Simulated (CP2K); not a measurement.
# GFN2-xTB run of CH7B2N (SMILES BN(B)C)

What is the energy change on altering one bond length of CH7B2N at GFN2-xTB? 

The results are computed with CP2K 2026.2.

2 further runs of the same task are left out: 2 set aside as unsound or not needed.

## (1) The structure to begin with

CH7B2N: 11 atoms, total charge 0, spin state singlet. As SMILES, `BN(B)C`. The coordinates come from a GFN2-xTB relaxation.

Bond lengths: B1–N2 1.410 Å, N2–B3 1.413 Å, N2–C4 1.461 Å, B1–H5 1.173 Å, B1–H6 1.168 Å, B3–H7 1.173 Å, B3–H8 1.167 Å, C4–H9 1.091 Å, C4–H10 1.088 Å, C4–H11 1.091 Å. Some angles: B1–N2–B3 123.2°, B1–N2–C4 119.5°, B3–N2–C4 117.4°, N2–B1–H5 119.8°, N2–B1–H6 119.4°, N2–B3–H7 119.4°, N2–B3–H8 119.5°, N2–C4–H9 110.3°, N2–C4–H10 110.7°, N2–C4–H11 110.3°.

## (2) Energy and forces at GFN2-xTB

Input file molecule.inp:

```
&FORCE_EVAL
    METHOD Quickstep
    &DFT
        # Quickstep
        &QS
            METHOD XTB
            EPS_DEFAULT 1.0E-10
            &XTB
                GFN_TYPE TBLITE
                &TBLITE
                    METHOD GFN2
                &END TBLITE
                CHECK_ATOMIC_CHARGES F
            &END XTB
        &END QS
        &POISSON
            PERIODIC NONE
            POISSON_SOLVER ANALYTIC
        &END POISSON
        &SCF
            SCF_GUESS ATOMIC
            EPS_SCF 1.0E-07
            MAX_SCF 150
            ADDED_MOS 8
            &DIAGONALIZATION
                ALGORITHM STANDARD
            &END DIAGONALIZATION
            &MIXING
                METHOD DIRECT_P_MIXING
                ALPHA 0.4
            &END MIXING
            &SMEAR ON
                METHOD FERMI_DIRAC
                ELECTRONIC_TEMPERATURE [K] 300
            &END SMEAR
        &END SCF
        # extra output
        &PRINT
            &MOMENTS
                PERIODIC F
                REFERENCE COM
                MAX_MOMENT 1
            &END MOMENTS
            &MO ON
                ENERGIES T
                OCCUPATION_NUMBERS T
                NDIGITS 6
                &EACH
                    QS_SCF 0
                &END EACH
                ADD_LAST NUMERIC
            &END MO
            &HIRSHFELD OFF
            &END HIRSHFELD
        &END PRINT
    &END DFT
    &SUBSYS
        &CELL
            ABC 14.7 15.4 16.3
            PERIODIC NONE
        &END CELL
        &COORD
            SCALED T
            B    0.43729320   0.57797208   0.48737270
            N    0.48263265   0.49779416   0.49569110
            B    0.49385578   0.45507857   0.57175491
            C    0.52021973   0.45542078   0.42299049
            H    0.43011361   0.60989545   0.42236288
            H    0.40694422   0.61152143   0.54549049
            H    0.53244898   0.38847857   0.57397086
            H    0.46469864   0.48670325   0.63127883
            H    0.59305578   0.44444610   0.43062914
            H    0.50958095   0.49532078   0.36872117
            H    0.48759320   0.39258312   0.41332117
        &END COORD
    &END SUBSYS
    # extra output
    &PRINT
        &FORCES ON
        &END FORCES
    &END PRINT
&END FORCE_EVAL

&GLOBAL
    PROJECT molecule
    RUN_TYPE ENERGY_FORCE
    PRINT_LEVEL MEDIUM
&END GLOBAL
```

Started as:

```bash
$ OMP_NUM_THREADS=1 cp2k.psmp molecule.inp > molecule.out
```

Output:

```text
CP2K| version string:                                       CP2K version 2026.2
[...]
 GLOBAL| Method name                                                        CP2K
[...]
 GLOBAL| Run type                                                   ENERGY_FORCE
[...]
                             - Atoms:                                         11
[...]
                             - Spherical basis functions:                     23
[...]
 Number of electrons:                                                         22
[...]
  *** SCF run converged in    15 steps ***
[...]
  Fermi energy:                                                -0.27713255146549
[...]
 TB_DIPOLE| Moment [Debye]          0.43841488      -0.52746529      -0.87326236
 TB_DIPOLE| Derivative [a.u.]       0.00000000       0.00000000       0.00000000
[...]
 ENERGY| Total FORCE_EVAL ( QS ) energy [hartree]            -11.149231192915613
 FORCES| Atomic forces [hartree/bohr]
 FORCES|   Atom     x               y               z               |f|
 FORCES|      1 -3.26745781E-04 -1.76946819E-04 -6.57431388E-05   3.77352808E-04
 FORCES|      2  2.95866738E-05  1.91261724E-05  1.34688251E-05   3.77172505E-05
 FORCES|      3  8.35491675E-05  4.00460976E-05  5.50453227E-06   9.28140786E-05
 FORCES|      4  2.37856214E-05  7.23179128E-06 -6.86169099E-06   2.57902578E-05
 FORCES|      5  1.22184604E-04  6.57070201E-05  2.48556229E-05   1.40940739E-04
 FORCES|      6  1.17851277E-04  6.67337915E-05  2.26203736E-05   1.37309882E-04
 FORCES|      7 -2.75059116E-05 -2.25155577E-05 -8.11743727E-06   3.64611890E-05
 FORCES|      8 -2.86938257E-05 -4.32834510E-06  1.07346009E-05   3.09402951E-05
 FORCES|      9  1.27925881E-05 -8.57941086E-07 -1.11313546E-05   1.69792058E-05
 FORCES|     10 -5.71449453E-06 -3.56071751E-06 -8.20796227E-07   6.78290966E-06
 FORCES|     11 -1.08991968E-06  9.36450710E-06  1.54904632E-05   1.81338459E-05
 FORCES| Sum    -1.90294422E-17 -1.28389866E-16  2.92992085E-16
 FORCES| Total atomic force                                       3.20453490E-16
[...]
```

Run time: 0.28 s. Hardware: 1 thread of Arm Neoverse V1, shared host.

## (3) The distorted shape

Input file run.inp:

```
&GLOBAL
  PROJECT run
  RUN_TYPE ENERGY_FORCE
  PRINT_LEVEL MEDIUM
&END GLOBAL

&FORCE_EVAL
  METHOD Quickstep
  &DFT
    &QS
      METHOD XTB
      EPS_DEFAULT 1.0E-10
      &XTB
        GFN_TYPE TBLITE
        &TBLITE
          METHOD GFN2
        &END TBLITE
        CHECK_ATOMIC_CHARGES F
      &END XTB
    &END QS
    &POISSON
      PERIODIC NONE
      POISSON_SOLVER ANALYTIC
    &END POISSON
    &SCF
      SCF_GUESS ATOMIC
      EPS_SCF 1.0E-07
      MAX_SCF 150
      ADDED_MOS 8
      &DIAGONALIZATION
        ALGORITHM STANDARD
      &END DIAGONALIZATION
      &MIXING
        METHOD DIRECT_P_MIXING
        ALPHA 0.4
      &END MIXING
      &SMEAR ON
        METHOD FERMI_DIRAC
        ELECTRONIC_TEMPERATURE [K] 300
      &END SMEAR
    &END SCF
    &PRINT
      &MOMENTS
        PERIODIC F
        REFERENCE COM
        MAX_MOMENT 1
      &END MOMENTS
      &MO ON
        ENERGIES T
        OCCUPATION_NUMBERS T
        NDIGITS 6
        &EACH
          QS_SCF 0
        &END EACH
        ADD_LAST NUMERIC
      &END MO
      &HIRSHFELD OFF
      &END HIRSHFELD
    &END PRINT
  &END DFT
  &SUBSYS
    &CELL
      ABC 14.7 15.4 16.9
      PERIODIC NONE
    &END CELL
    &COORD
      SCALED T
      B    0.43729320   0.57797208   0.47059669
      N    0.48263265   0.49779416   0.47861976
      B    0.49385578   0.45507857   0.55198308
      C    0.52021973   0.45542078   0.40850024
      H    0.43011361   0.60989545   0.40789491
      H    0.40694422   0.61152143   0.52665112
      H    0.53244898   0.38847857   0.55412036
      H    0.44720320   0.50567929   0.64384237
      H    0.59305578   0.44444610   0.41586769
      H    0.50958095   0.49532078   0.35615763
      H    0.48759320   0.39258312   0.39917420
    &END COORD
  &END SUBSYS
  &PRINT
    &FORCES ON
    &END FORCES
  &END PRINT
&END FORCE_EVAL
```

Started as:

```bash
$ OMP_NUM_THREADS=1 cp2k.psmp run.inp > run.out
```

Output:

```text
CP2K| version string:                                       CP2K version 2026.2
[...]
 GLOBAL| Method name                                                        CP2K
[...]
 GLOBAL| Run type                                                   ENERGY_FORCE
[...]
                             - Atoms:                                         11
[...]
                             - Spherical basis functions:                     23
[...]
 Number of electrons:                                                         22
[...]
  *** SCF run converged in    18 steps ***
[...]
  Fermi energy:                                                -0.29002048502310
[...]
 TB_DIPOLE| Moment [Debye]          0.86961650      -0.88868194      -2.29610352
 TB_DIPOLE| Derivative [a.u.]       0.00000000       0.00000000       0.00000000
[...]
 ENERGY| Total FORCE_EVAL ( QS ) energy [hartree]            -11.077070895970976
 FORCES| Atomic forces [hartree/bohr]
 FORCES|   Atom     x               y               z               |f|
 FORCES|      1 -2.62615299E-03  3.90402483E-03  4.04788243E-05   4.70528724E-03
 FORCES|      2 -1.55120313E-03 -1.37607489E-03  1.44903560E-02   1.46379722E-02
 FORCES|      3 -1.94842386E-02  2.50793178E-02  3.46859675E-02   4.70289707E-02
 FORCES|      4  1.22612751E-03 -2.31118200E-03  3.00671785E-04   2.63350611E-03
 FORCES|      5  3.24816752E-04 -2.29144733E-04 -2.09512957E-04   4.49342754E-04
 FORCES|      6  5.47496620E-04 -4.07900955E-04 -9.74386875E-04   1.18977541E-03
 FORCES|      7 -3.31382664E-03  3.87755037E-03  6.83831189E-03   8.53108161E-03
 FORCES|      8  2.49459609E-02 -2.87155996E-02 -5.52658327E-02   6.70909748E-02
 FORCES|      9  2.52560843E-04 -2.18179066E-06 -3.70002818E-04   4.47988644E-04
 FORCES|     10 -2.73872086E-04  2.72627596E-04  8.06409782E-04   8.94219471E-04
 FORCES|     11 -4.76691481E-05 -9.14366313E-05 -3.42460461E-04   3.57648112E-04
 FORCES| Sum    -1.44944278E-16 -5.65682483E-17 -2.36301863E-16
 FORCES| Total atomic force                                       2.82926459E-16
[...]
```

It took 0.29 s on 1 thread of Arm Neoverse V1, shared host.

## (4) What came out

Level: GFN2-xTB.

```
                                                         quantity         value
                                        first shape: total energy  -11.14923 Eh
           first shape: dipole moment (from atomic charges alone)        1.11 D
                                         first shape: HOMO energy     -11.11 eV
                                         first shape: LUMO energy      -6.65 eV
                                       first shape: HOMO–LUMO gap       4.47 eV
                            first shape: largest force on an atom    0.019 eV/Å
                                    distorted shape: total energy  -11.07707 Eh
       distorted shape: dipole moment (from atomic charges alone)        2.61 D
                                     distorted shape: HOMO energy     -10.42 eV
                                     distorted shape: LUMO energy      -7.00 eV
                                   distorted shape: HOMO–LUMO gap       3.43 eV
                        distorted shape: largest force on an atom    3.450 eV/Å
energy change with the B3–H8 bond stretched from 1.167 to 1.868 Å      1.964 eV
```

With the B3–H8 bond stretched from 1.167 to 1.868 Å the energy rises by 1.96 eV (45 kcal/mol). The dipole (first shape) comes from point charges on the atoms alone, without atomic dipoles, so it is partial. The dipole (distorted shape) comes from point charges on the atoms alone, without atomic dipoles, so it is partial.
